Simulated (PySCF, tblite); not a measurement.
# C₂H₉AlO₄Ti, a small molecule taken as a stand-in for a surface group (titanium hydroxide): NMR shifts, core binding energies and electronic excitations

Aim: the NMR shifts, core binding energies and electronic excitations of `[CH3][Al]([CH3])[O][Ti]([OH])([OH])[OH]`.

Computed with tblite 0.8.0 and PySCF 2.14.0; each step states its level. No surroundings beyond the atoms listed, unless a continuum is named. Atoms count from 0, parts from 1.

### 1 The system as given

17 atoms, charge 0, multiplicity 1; geometry: distance geometry start.

### 2 Geometry optimisation with GFN2-xTB

Job settings and geometry (Å):

```
{"job": {"kind": "relax", "xc": "GFN2-xTB", "basis": "xTB"}, "charge": 0, "multiplicity": 1}
O     -3.343341    -0.569139     1.318294
Ti    -1.442589    -0.613934     0.958540
O     -0.478370     0.194695     2.447563
O     -0.869592    -2.495466     0.796869
O     -1.059427     0.315176    -0.702430
Al     0.439477    -0.025964    -1.799589
C      2.099549     0.847092    -1.285587
C      0.070271    -0.071266    -3.694024
H     -3.992638    -0.034786     0.782162
H     -0.093019     1.098003     2.397713
H      0.049482    -2.785554     0.805203
H      2.567087     1.246006    -2.119623
H      2.735344     0.126250    -0.844402
H      1.913265     1.604624    -0.604144
H      0.542386    -0.922386    -4.107674
H      0.444159     0.767998    -4.141027
H     -0.938581    -0.138791    -3.843614
```

Level: GFN2-xTB geometry optimisation, gas phase.

Run with:

```bash
OMP_NUM_THREADS=1 python cluster_run.py task.json out
```

The driver reads the jobs from task.json and runs them one after another.

The program printed:

```text
step      E/eV     max force
  0    -760.04309    3.895
  1    -760.75760    3.108
  2    -761.41086    1.883
  3    -761.67727    1.909
  4    -762.00140    1.141
  5    -762.07066    0.479
  6    -762.09929    0.340
  7    -762.12351    0.410
  8    -762.13988    0.475
  9    -762.16130    0.378
 10    -762.17631    0.419
 11    -762.18913    0.366
 12    -762.19698    0.332
 13    -762.20293    0.254
 14    -762.20675    0.170
 15    -762.21086    0.186
 16    -762.21631    0.282
 17    -762.22350    0.403
 18    -762.23093    0.372
 19    -762.23728    0.191
 20    -762.24227    0.177
 21    -762.24740    0.225
 22    -762.25578    0.299
 23    -762.26589    0.256
 24    -762.27361    0.199
 25    -762.27815    0.162
 26    -762.28145    0.244
 27    -762.28512    0.319
 28    -762.28999    0.246
 29    -762.29658    0.135
 30    -762.29817    0.136
 31    -762.30174    0.134
 32    -762.30624    0.165
 33    -762.31108    0.172
 34    -762.31485    0.175
 35    -762.31805    0.150
 36    -762.32170    0.149
 37    -762.32751    0.194
 38    -762.33535    0.197
 39    -762.34275    0.226
 40    -762.34875    0.245
 41    -762.34716    0.584
 42    -762.35774    0.183
 43    -762.36294    0.160
 44    -762.37955    0.309
 45    -762.38247    0.191
 46    -762.38765    0.300
 47    -762.39401    0.386
 48    -762.39804    0.663
 49    -762.41012    0.294
 50    -762.41732    0.267
 51    -762.41573    0.809
 52    -762.43016    0.247
 53    -762.43469    0.146
 54    -762.44420    0.409
 55    -762.44864    0.225
 56    -762.45338    0.190
 57    -762.45954    0.183
 58    -762.46471    0.275
 59    -762.47243    0.309
 60    -762.48428    0.293
 61    -762.49389    0.630
 62    -762.51309    0.727
 63    -762.53067    0.389
 64    -762.55826    0.881
 65    -762.55638    1.040
 66    -762.58687    0.430
 67    -762.59109    0.988
 68    -762.61109    0.463
 69    -762.62823    0.329
 70    -762.65505    0.447
 71    -762.67455    0.308
 72    -762.68307    0.671
 73    -762.70450    0.645
 74    -762.71990    0.348
 75    -762.74337    0.314
 76    -762.76243    0.409
 77    -762.77937    0.484
 78    -762.79037    0.282
 79    -762.80097    0.274
 80    -762.82155    0.302
 81    -762.82962    0.243
 82    -762.83519    0.256
 83    -762.83969    0.209
 84    -762.84321    0.199
 85    -762.84707    0.154
 86    -762.85095    0.140
 87    -762.85500    0.154
 88    -762.85955    0.210
 89    -762.86527    0.234
 90    -762.87262    0.286
 91    -762.88106    0.300
 92    -762.89027    0.276
 93    -762.89964    0.221
 94    -762.90873    0.209
 95    -762.91671    0.195
 96    -762.92204    0.191
 97    -762.92513    0.227
 98    -762.92765    0.295
 99    -762.93018    0.266
100    -762.93303    0.121
101    -762.93605    0.154
102    -762.93894    0.146
103    -762.94206    0.119
104    -762.94396    0.083
105    -762.94530    0.103
106    -762.94630    0.093
107    -762.94700    0.086
108    -762.94791    0.069
109    -762.94968    0.108
110    -762.95132    0.122
111    -762.95327    0.076
112    -762.95490    0.077
113    -762.95653    0.109
114    -762.95828    0.125
115    -762.95993    0.096
116    -762.96142    0.107
117    -762.96282    0.102
118    -762.96420    0.130
119    -762.96595    0.095
120    -762.96803    0.087
121    -762.96947    0.113
122    -762.97076    0.095
123    -762.97172    0.139
124    -762.97240    0.128
125    -762.97359    0.069
126    -762.97474    0.114
127    -762.97590    0.122
128    -762.97702    0.082
129    -762.97818    0.092
130    -762.97918    0.069
131    -762.97975    0.092
132    -762.98022    0.042
133    -762.98062    0.037
134    -762.98101    0.041
135    -762.98142    0.051
136    -762.98186    0.050
137    -762.98256    0.062
138    -762.98351    0.072
139    -762.98465    0.086
140    -762.98587    0.100
141    -762.98723    0.108
142    -762.98888    0.152
143    -762.98946    0.328
144    -762.99215    0.098
145    -762.99353    0.101
146    -762.99547    0.163
147    -762.99714    0.247
148    -762.99948    0.252
149    -763.00219    0.133
150    -763.00446    0.213
151    -763.00621    0.303
152    -763.00880    0.133
153    -763.01124    0.177
154    -763.01308    0.090
155    -763.01406    0.060
156    -763.01480    0.069
157    -763.01524    0.087
158    -763.01565    0.050
159    -763.01619    0.042
160    -763.01639    0.040
161    -763.01673    0.038
162    -763.01698    0.053
163    -763.01724    0.047
164    -763.01740    0.031
165    -763.01752    0.024
166    -763.01763    0.022
167    -763.01778    0.038
168    -763.01796    0.048
169    -763.01820    0.043
170    -763.01845    0.039
171    -763.01875    0.053
172    -763.01910    0.064
173    -763.01955    0.066
174    -763.02009    0.068
175    -763.02074    0.063
176    -763.02151    0.062
177    -763.02238    0.062
178    -763.02329    0.089
179    -763.02402    0.125
180    -763.02430    0.243
181    -763.02543    0.066
182    -763.02590    0.066
183    -763.02703    0.114
184    -763.02755    0.083
185    -763.02838    0.089
186    -763.02863    0.143
187    -763.02928    0.098
188    -763.03002    0.087
189    -763.03094    0.054
190    -763.03152    0.115
191    -763.03192    0.070
192    -763.03256    0.084
193    -763.03304    0.076
194    -763.03341    0.091
195    -763.03385    0.038
196    -763.03411    0.125
197    -763.03460    0.053
198    -763.03500    0.051
199    -763.03579    0.085
200    -763.03636    0.091
201    -763.03636    0.091
202    -763.03933    0.369
203    -763.03551    0.332
204    -763.03766    0.232
205    -763.04044    0.163
206    -763.04180    0.282
207    -763.03332    0.733
208    -763.04246    0.172
209    -763.04318    0.237
210    -763.04411    0.032
211    -763.04466    0.056
212    -763.04476    0.278
213    -763.04570    0.085
214    -763.04619    0.062
215    -763.04720    0.102
216    -763.04726    0.089
217    -763.04772    0.021
218    -763.04741    0.086
219    -763.04779    0.027
220    -763.04772    0.062
221    -763.04786    0.013
222    -763.04783    0.037
223    -763.04790    0.014
224    -763.04790    0.010
225    -763.04791    0.011
226    -763.04792    0.010
227    -763.04793    0.006
```

The steps of the relaxation: (the energy doesn't fall at every step)

```
step  energy from step 0 (eV)  largest force (eV/Å)
   0                   0.0000                3.8954
   9                  -2.1182                0.3785
  18                  -2.1878                0.3722
  27                  -2.2420                0.3193
  36                  -2.2786                0.1491
  45                  -2.3394                0.1911
  54                  -2.4011                0.4094
  63                  -2.4876                0.3893
  72                  -2.6400                0.6712
  81                  -2.7865                0.2425
  90                  -2.8295                0.2865
  99                  -2.8871                0.2653
 108                  -2.9048                0.0691
 117                  -2.9197                0.1026
 126                  -2.9316                0.1140
 135                  -2.9383                0.0508
 144                  -2.9491                0.0980
 153                  -2.9682                0.1771
 162                  -2.9739                0.0533
 171                  -2.9757                0.0533
 180                  -2.9812                0.2430
 189                  -2.9878                0.0541
 198                  -2.9919                0.0516
 207                  -2.9902                0.7337
 216                  -3.0042                0.0892
 225                  -3.0048                0.0115
 227                  -3.0048                0.0054
```

Distances of close pairs at the start and the end, largest changes first:

```
   bond  before (Å)  after (Å)  change (Å)
 O3–Al5       3.815      2.112      -1.703
Ti1–Al5       3.390      2.625      -0.765
 Ti1–O2       1.950      1.725      -0.225
 Ti1–O4       1.941      1.724      -0.218
 O0–Ti1       1.935      1.720      -0.215
 Ti1–H9       2.612      2.418      -0.194
 Ti1–O3       1.973      1.835      -0.138
 O4–Al5       1.889      1.754      -0.135
```

### 3 Optimising the geometry at PBE0-D3(BJ)/def2-SVP

Job settings and geometry (Å):

```
{"job": {"xc": "PBE0", "basis": "def2-SVP", "d3": "d3bj", "grid": 2, "kind": "geom", "shake": 0.01}, "charge": 0, "multiplicity": 1}
O     -2.679326    -0.886932     1.225686
Ti    -1.163523    -0.104716     1.225225
O     -0.773887     0.414233     2.813677
O      0.091999    -1.240211     0.459676
O     -0.896462     1.145293     0.062324
Al     0.449938     0.424424    -0.780854
C      2.161397     0.937813     0.168526
C     -0.071407    -0.413194    -2.526106
H     -3.501092    -0.845091     1.771751
H     -0.208368     1.172419     3.057654
H     -0.205730    -2.066760     0.034054
H      3.074799     0.559634    -0.275881
H      2.083772     0.573401     1.192377
H      2.248842     2.029973     0.240813
H      0.620142    -1.166519    -2.900613
H     -0.173083     0.360748    -3.289403
H     -1.067524    -0.894714    -2.458815
```

The program printed:

```text
step   0  E = -1473.51503690  max force = 0.071685
step   1  E = -1473.53060334  max force = 0.018444
step   2  E = -1473.53449588  max force = 0.014902
step   3  E = -1473.53680130  max force = 0.009276
step   4  E = -1473.53801101  max force = 0.005598
step   5  E = -1473.53888374  max force = 0.002727
step   6  E = -1473.53917394  max force = 0.002306
step   7  E = -1473.53935976  max force = 0.002921
step   8  E = -1473.53953218  max force = 0.002680
step   9  E = -1473.53968799  max force = 0.001688
step  10  E = -1473.53980510  max force = 0.001621
step  11  E = -1473.53990252  max force = 0.001325
step  12  E = -1473.53998702  max force = 0.001297
step  13  E = -1473.54005503  max force = 0.001102
step  14  E = -1473.54011236  max force = 0.001158
step  15  E = -1473.54016515  max force = 0.001293
step  16  E = -1473.54021588  max force = 0.001008
step  17  E = -1473.54026127  max force = 0.001010
step  18  E = -1473.54029641  max force = 0.000858
step  19  E = -1473.54032286  max force = 0.000981
step  20  E = -1473.54034671  max force = 0.001020
step  21  E = -1473.54036977  max force = 0.000842
step  22  E = -1473.54038711  max force = 0.000570
step  23  E = -1473.54039902  max force = 0.000456
step  24  E = -1473.54040905  max force = 0.000590
step  25  E = -1473.54042070  max force = 0.000905
step  26  E = -1473.54043326  max force = 0.001160
step  27  E = -1473.54044775  max force = 0.000940
step  28  E = -1473.54046449  max force = 0.000491
step  29  E = -1473.54047490  max force = 0.000507
step  30  E = -1473.54047908  max force = 0.000315
optimisation converged
```

Run time: 13 min. Hardware: 1 thread of Intel Xeon Platinum 8375C at 2.90GHz, shared host; peak memory 0.97 GiB.

Relaxation path:

```
step  energy from step 0 (eV)  largest force component (eV/Å)
   0                   0.0000                          3.6862
   1                  -0.4236                          0.9484
   2                  -0.5295                          0.7663
   3                  -0.5922                          0.4770
   4                  -0.6252                          0.2879
   5                  -0.6489                          0.1402
   6                  -0.6568                          0.1186
   7                  -0.6619                          0.1502
   8                  -0.6666                          0.1378
   9                  -0.6708                          0.0868
  10                  -0.6740                          0.0834
  11                  -0.6766                          0.0681
  12                  -0.6789                          0.0667
  13                  -0.6808                          0.0567
  14                  -0.6823                          0.0595
  15                  -0.6838                          0.0665
  16                  -0.6852                          0.0518
  17                  -0.6864                          0.0519
  18                  -0.6873                          0.0441
  19                  -0.6881                          0.0504
  20                  -0.6887                          0.0525
  21                  -0.6893                          0.0433
  22                  -0.6898                          0.0293
  23                  -0.6901                          0.0234
  24                  -0.6904                          0.0303
  25                  -0.6907                          0.0465
  26                  -0.6911                          0.0596
  27                  -0.6915                          0.0483
  28                  -0.6919                          0.0252
  29                  -0.6922                          0.0261
  30                  -0.6923                          0.0162
```

Close pairs (by a distance rule), those that changed most:

```
   bond  before (Å)  after (Å)  change (Å)
 O3–Al5       2.107      1.940      -0.167
Ti1–Al5       2.628      2.772      +0.144
 O4–Al5       1.745      1.857      +0.113
 Ti1–H9       2.429      2.519      +0.090
 Ti1–O3       1.858      1.944      +0.086
 O0–Ti1       1.706      1.789      +0.083
 Ti1–O2       1.716      1.783      +0.067
 Al5–C6       2.023      1.958      -0.065
```

The end geometry stands in the next job.

```
                         at the end point                value
  point group (found at 0.08 Å tolerance)                   C1
rotational constants (GHz, main isotopes)  2.141, 0.910, 0.748
                        dipole moment (D)                 3.67
```

### 4 Nuclear shieldings: PBE0/pcSseg-1

Job settings and geometry (Å):

```
{"job": {"kind": "nmr", "xc": "PBE0", "basis": "pcSseg-1"}, "charge": 0, "multiplicity": 1}
O     -2.901036    -0.943154     1.232538
Ti    -1.275682    -0.226324     1.440669
O     -0.889541     0.168317     3.135644
O      0.144789    -1.208723     0.548349
O     -0.913030     1.024309     0.338762
Al     0.451847     0.269697    -0.669921
C      2.197950     1.064331    -0.277381
C     -0.123540    -0.271484    -2.461298
H     -3.567161    -1.231491     1.862874
H     -0.436753     0.926463     3.517531
H      0.345965    -2.144003     0.466135
H      3.026812     0.461626    -0.686838
H      2.372048     1.167293     0.806653
H      2.290996     2.071357    -0.718428
H      0.564860    -0.999219    -2.924404
H     -0.169438     0.595735    -3.141913
H     -1.128559    -0.724936    -2.448710
```

Level: GIAO PBE0/pcSseg-1 NMR shielding, non-relativistic, gas phase.

The program printed:

```text
coarse grid: 67136 points
cycle   1  E = -1473.2573318396  dE =  6.541e-01  |g| = 1.791e+00  |ddm| = 3.990e+00
cycle   2  E = -1460.8302381018  dE =  1.243e+01  |g| = 9.223e+00  |ddm| = 3.755e+00
cycle   3  E = -1473.5499670498  dE = -1.272e+01  |g| = 1.319e+00  |ddm| = 3.047e+00
cycle   4  E = -1473.8062667391  dE = -2.563e-01  |g| = 5.494e-01  |ddm| = 9.399e-01
cycle   5  E = -1473.8564603235  dE = -5.019e-02  |g| = 1.530e-01  |ddm| = 2.762e-01
cycle   6  E = -1473.8600794047  dE = -3.619e-03  |g| = 6.285e-02  |ddm| = 1.073e-01
cycle   7  E = -1473.8607519334  dE = -6.725e-04  |g| = 2.195e-02  |ddm| = 3.714e-02
cycle   8  E = -1473.8608373160  dE = -8.538e-05  |g| = 2.975e-03  |ddm| = 1.249e-02
cycle   9  E = -1473.8608387769  dE = -1.461e-06  |g| = 1.343e-03  |ddm| = 2.390e-03
final grid: 140744 points
cycle  10  E = -1473.8609227523  dE =  1.299e-06  |g| = 3.038e-03  |ddm| = 2.587e-03
cycle  11  E = -1473.8609130165  dE =  9.736e-06  |g| = 7.861e-03  |ddm| = 5.522e-03
cycle  12  E = -1473.8609242515  dE = -1.123e-05  |g| = 1.168e-03  |ddm| = 4.141e-03
cycle  13  E = -1473.8609244977  dE = -2.463e-07  |g| = 1.274e-04  |ddm| = 6.078e-04
cycle  14  E = -1473.8609245012  dE = -3.418e-09  |g| = 1.658e-05  |ddm| = 8.789e-05
cycle  15  E = -1473.8609245012  dE = -3.092e-11  |g| = 1.132e-05  |ddm| = 1.475e-05
converged SCF energy = -1473.8609245012

GIAO shielding tensors (ppm)
atom      isotropic    diamagn.    paramagn.     s11        s22        s33       span
  0 O        2.861     394.725    -391.864   -365.813     81.963    292.433    658.245
  1 Ti    -223.187    1608.541   -1831.728   -511.036   -170.033     11.507    522.543
  2 O       -1.776     398.083    -399.859   -405.772     85.076    315.367    721.139
  3 O      217.979     395.251    -177.271     94.110    264.476    295.352    201.242
  4 O     -372.639     401.770    -774.409   -715.894   -644.649    242.627    958.521
  5 Al     432.561     796.942    -364.382    331.241    345.629    620.811    289.571
  6 C      195.652     252.519     -56.868    190.794    193.565    202.597     11.803
  7 C      196.037     252.630     -56.593    190.868    193.744    203.499     12.630
  8 H       23.843      30.231      -6.388     16.787     24.899     29.844     13.057
  9 H       23.141      32.925      -9.784     14.547     24.580     30.297     15.751
 10 H       27.697      32.760      -5.064     22.928     24.305     35.858     12.930
 11 H       31.884      29.954       1.930     28.006     29.301     38.344     10.338
 12 H       31.987      31.400       0.588     27.669     28.787     39.506     11.837
 13 H       31.798      29.655       2.142     27.802     28.721     38.870     11.068
 14 H       31.926      29.976       1.950     28.112     29.295     38.371     10.259
 15 H       31.765      29.440       2.325     27.708     28.763     38.825     11.117
 16 H       31.848      30.836       1.012     27.435     28.502     39.607     12.172
```

Wall time 54 s (1 thread of Intel Xeon Platinum 8375C at 2.90GHz, shared host); peak memory 1.1 GiB.

The references, computed at this level on geometries of the same kind, shield at (ppm): ¹H TMS 31.27, ¹³C TMS 184.4, ¹⁷O H2O 334.6, ²⁷Al AlH4- 489.3. Their shielding less the atom's gives the shift. The references are single molecules in the gas phase, so shifts against H2O, NH3, PH3, H3PO4 or CFCl3 are not on the usual liquid scales and can be off by tens of ppm. Shifts against hydride references such as AlH4− lie on their own scale.

```
atoms                             environment  σ (ppm)  δ (ppm)
   C6                carbon bonded to Al, 3 H    195.7    -11.2
   C7                carbon bonded to Al, 3 H    196.0    -11.6
   H9      hydrogen on an oxygen bonded to Ti    23.14     8.13
   H8      hydrogen on an oxygen bonded to Ti    23.84     7.42
  H10  hydrogen on an oxygen bonded to Al, Ti    27.70     3.57
  H15       hydrogen on a carbon bonded to Al    31.77    -0.50
  H13       hydrogen on a carbon bonded to Al    31.80    -0.53
  H16       hydrogen on a carbon bonded to Al    31.85    -0.58
  H11       hydrogen on a carbon bonded to Al    31.88    -0.62
  H14       hydrogen on a carbon bonded to Al    31.93    -0.66
  H12       hydrogen on a carbon bonded to Al    31.99    -0.72
   O4                 oxygen bonded to Al, Ti   -372.6    707.2
   O2                  oxygen bonded to Ti, H     -1.8    336.3
   O0                  oxygen bonded to Ti, H      2.9    331.7
   O3              oxygen bonded to Al, Ti, H    218.0    116.6
  Ti1                                             -223        –
  Al5                                            432.6     56.7
```

Charges from the same density, by scheme (e):

```
atoms  Mulliken    IAO  Hirshfeld  ESP fit
   O0     -0.64  -0.74      -0.35    -0.81
  Ti1      1.57   1.47       0.72     1.42
   O2     -0.64  -0.73      -0.35    -0.80
   O3     -0.75  -0.76      -0.28    -0.88
   O4     -0.75  -0.68      -0.38    -0.71
  Al5      1.11   1.10       0.50     1.18
   C6     -0.72  -0.81      -0.29    -0.95
   C7     -0.73  -0.82      -0.29    -0.90
```

Mayer bond orders: O0–Ti1 0.95, Ti1–O2 0.98, Ti1–O3 0.45, Ti1–O4 1.32, O4–Al5 0.56, Al5–C6 0.86, Al5–C7 0.87, O3–Al5 0.41.

(Continued in part 2 of 2.)
